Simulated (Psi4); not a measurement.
# CCSD(T)/cc-pVDZ run of SiCNCl2F (SMILES N#C[Si](F)(Cl)Cl)

What is the energy change on altering one bond length of SiCNCl2F at CCSD(T)/cc-pVDZ? 

Program for the calculation: Psi4 1.11.

**1. The system as given**

SiCNCl2F: 6 atoms, total charge 0, spin state singlet. As SMILES, `N#C[Si](F)(Cl)Cl`. The shape is that of a PBE0-D4/def2-TZVP optimisation.

Bond lengths: N1–C2 1.151 Å, C2–Si3 1.830 Å, Si3–F4 1.572 Å, Si3–Cl5 2.006 Å, Si3–Cl6 2.006 Å. Angles: N1–C2–Si3 179.1°, C2–Si3–F4 107.4°, C2–Si3–Cl5 109.0°, C2–Si3–Cl6 109.0°, F4–Si3–Cl5 109.6°, F4–Si3–Cl6 109.6°, Cl5–Si3–Cl6 112.0°.

**2. The energy at CCSD(T)/cc-pVDZ**

ccl2fnsi_ase.py

```python
import numpy as np
from ase.calculators.psi4 import Psi4
from ase import Atoms

a = Atoms(['N', 'C', 'Si', 'F', 'Cl', 'Cl'], positions=[
    [1.752600, -1.361000, 1.114200],
    [0.923100, -0.763300, 0.585900],
    [-0.381900, 0.210300, -0.249400],
    [-1.471500, -0.801900, -0.758800],
    [0.422900, 1.177100, -1.812500],
    [-1.203100, 1.474700, 1.074300],
])
calc = Psi4(atoms=a, method='ccsd(t)', basis='cc-pVDZ', memory='2200MB', num_threads=1, charge=0, multiplicity=1, label='calc', reference='rhf')
calc.psi4.set_options({'puream': True, 'e_convergence': 1e-09, 'd_convergence': 1e-08, 'scf_type': 'pk', 'num_frozen_docc': 18})
a.calc = calc

print(f'energy: {a.get_potential_energy():.6f} eV')
```

Started as:

```sh
$ python ccl2fnsi_ase.py
```

calc.dat, shortened:

```text
[...]
  Running in c1 symmetry.
[...]
  Nuclear repulsion =  414.637220120483050
[...]
  Multiplicity = 1
[...]
  Nalpha       = 35
  Nbeta        = 35
[...]
    Number of basis functions: 96
[...]
   @RHF iter   1: -1399.77240630536471   -7.56799e-01   4.48961e-03 DIIS/ADIIS
[...]
   @RHF iter  13: -1399.86530649955012   -4.54747e-12   6.03549e-09 DIIS
[...]
    Orbital Energies [Eh]
    ---------------------
    Doubly Occupied:
       1A   -104.875820     2A   -104.875802     3A    -68.972922
       4A    -26.348718     5A    -15.626654     6A    -11.292575
       7A    -10.605525     8A    -10.605504     9A     -8.072644
      10A     -8.072624    11A     -8.069787    12A     -8.069773
      13A     -8.069767    14A     -8.069752    15A     -6.308587
      16A     -4.417034    17A     -4.416048    18A     -4.415204
      19A     -1.654974    20A     -1.256257    21A     -1.172808
      22A     -1.142229    23A     -0.848511    24A     -0.760377
      25A     -0.725278    26A     -0.714511    27A     -0.641949
      28A     -0.594038    29A     -0.587848    30A     -0.537951
      31A     -0.528224    32A     -0.525010    33A     -0.504071
      34A     -0.503146    35A     -0.494107
[...]
  @RHF Final Energy: -1399.86530649955012
   => Energetics <=
    Nuclear Repulsion Energy =            414.6372201204830503
    One-Electron Energy =               -2760.2529919024823357
    Two-Electron Energy =                 945.7504652824491131
    Total Energy =                      -1399.8653064995501154
[...]
 Multipole Moments:
 ------------------------------------------------------------------------------------
     Multipole            Electronic (a.u.)      Nuclear  (a.u.)        Total (a.u.)
 ------------------------------------------------------------------------------------
 L = 1.  Multiply by 2.5417464519 to convert [e a0] to [Debye]
 Dipole X            :         -1.9300077            1.5047054           -0.4253023
 Dipole Y            :          1.2351055           -0.5990592            0.6360463
 Dipole Z            :         -1.2136683            0.9091388           -0.3045295
 Magnitude           :                                                    0.8235139
[...]
      * MP2 total energy                      = -1400.679104902170820
[...]
      * CCSD total energy                     = -1400.707233235465765
[...]
      * CCSD(T) total energy                  = -1400.731905254594722
```

On the terminal:

```text
energy: -38115.856591 eV
```

Run time: 1.8 min. Hardware: 1 thread of AMD EPYC 7R43 (Zen 3), shared host; peak memory 0.69 GiB.

**3. The distorted shape, same level**

job.py

```python
import psi4

psi4.set_memory('2200 MB')
psi4.set_num_threads(1)
psi4.core.set_output_file('psi4.out', False)

geom = psi4.geometry("""
N      2.09528297    -4.03346923     4.46853710
C      0.52775515    -2.90397993     3.47019479
Si    -1.93833744    -1.06414258     1.89170656
F     -3.99738302    -2.97692336     0.92908007
Cl     0.79916518     2.22439662    -3.42512860
Cl    -3.49018053     1.32522714     4.39313703
units au
symmetry c1
""")

psi4.set_options({
    'basis': 'cc-pVDZ',
    'reference': 'rhf',
    'puream': True,
    'e_convergence': 1e-09,
    'd_convergence': 1e-08,
    'scf_type': 'pk',
    'num_frozen_docc': 18,
})

result = psi4.energy('ccsd(t)', molecule=geom)
print(f'ccsd(t) energy: {result:.10f} Eh')
```

Started as:

```sh
$ python job.py
```

psi4.out, shortened:

```text
[...]
  Running in c1 symmetry.
[...]
  Nuclear repulsion =  354.778717279089847
[...]
  Multiplicity = 1
[...]
  Nalpha       = 35
  Nbeta        = 35
[...]
    Number of basis functions: 96
[...]
   @RHF iter   1: -1399.47724840749788   -1.12382e+00   5.51019e-03 ADIIS/DIIS
[...]
   @RHF iter  16: -1399.67461498054604   -1.09139e-11   7.11673e-09 DIIS
[...]
    Orbital Energies [Eh]
    ---------------------
    Doubly Occupied:
       1A   -104.934581     2A   -104.790407     3A    -69.056374
       4A    -26.406511     5A    -15.675750     6A    -11.341686
       7A    -10.662916     8A    -10.508966     9A     -8.129970
      10A     -8.126920    11A     -8.126787    12A     -7.976017
      13A     -7.973352    14A     -7.973348    15A     -6.386040
      16A     -4.494043    17A     -4.492868    18A     -4.492096
      19A     -1.707386    20A     -1.299854    21A     -1.207995
      22A     -0.988511    23A     -0.898321    24A     -0.805594
      25A     -0.771120    26A     -0.761547    27A     -0.669663
      28A     -0.625398    29A     -0.582393    30A     -0.573693
      31A     -0.549971    32A     -0.543798    33A     -0.404015
      34A     -0.403991    35A     -0.374025
[...]
  @RHF Final Energy: -1399.67461498054604
   => Energetics <=
    Nuclear Repulsion Energy =            354.7787172790898467
    One-Electron Energy =               -2639.4748547236467857
    Two-Electron Energy =                 885.0215224640107863
    Total Energy =                      -1399.6746149805460391
[...]
 Multipole Moments:
 ------------------------------------------------------------------------------------
     Multipole            Electronic (a.u.)      Nuclear  (a.u.)        Total (a.u.)
 ------------------------------------------------------------------------------------
 L = 1.  Multiply by 2.5417464519 to convert [e a0] to [Debye]
 Dipole X            :         -2.7000570            1.3493778           -1.3506792
 Dipole Y            :          0.2168246           -0.7856529           -0.5688283
 Dipole Z            :          0.6993312            1.2108191            1.9101503
 Magnitude           :                                                    2.4076076
[...]
      * MP2 total energy                      = -1400.510963569419118
[...]
      * CCSD total energy                     = -1400.545134201497603
[...]
      * CCSD(T) total energy                  = -1400.583807028249112
```

Standard output:

```text
ccsd(t) energy: -1400.5838070282 Eh
```

Run time: 2 min. Hardware: 1 thread of AMD EPYC 7R43 (Zen 3), shared host; peak memory 0.65 GiB.

**4. Outcome**

At CCSD(T)/cc-pVDZ, 18 core orbitals frozen:

| quantity | value |
| --- | --- |
| first shape: total energy | -1400.73191 Eh |
| first shape: HOMO energy (Hartree–Fock orbitals) | -13.45 eV |
| first shape: LUMO energy (Hartree–Fock orbitals) | 2.57 eV |
| first shape: HOMO–LUMO gap (Hartree–Fock orbitals) | 16.01 eV |
| first shape: correlation energy (18 core orbitals frozen) | -866.6 mEh |
| first shape: (T) correction | -24.67 mEh |
| first shape: T1 diagnostic | 0.011 |
| distorted shape: total energy | -1400.58381 Eh |
| distorted shape: HOMO energy (Hartree–Fock orbitals) | -10.18 eV |
| distorted shape: LUMO energy (Hartree–Fock orbitals) | -3.15 eV |
| distorted shape: HOMO–LUMO gap (Hartree–Fock orbitals) | 7.03 eV |
| distorted shape: correlation energy (18 core orbitals frozen) | -909.2 mEh |
| distorted shape: (T) correction | -38.67 mEh |
| distorted shape: T1 diagnostic | 0.034 |
| energy change with the Si3–Cl5 bond stretched from 2.006 to 3.611 Å | 4.030 eV |

One bond (distorted shape) is far stretched, which a spin-restricted single reference describes badly; perturbation theory on it can break down and give far too much correlation. With the Si3–Cl5 bond stretched from 2.006 to 3.611 Å the energy rises by 4.03 eV (389 kJ/mol). The first shape isn't relaxed at this level, so the change isn't measured from a minimum. A restricted reference can't describe the breaking bond well at this length. The triples (first shape) make up 2.8 % of the correlation energy. The T1 diagnostic (distorted shape) of 0.034 is above the customary mark for such species, so a single reference may not serve. The triples (distorted shape) make up 4.3 % of the correlation energy.
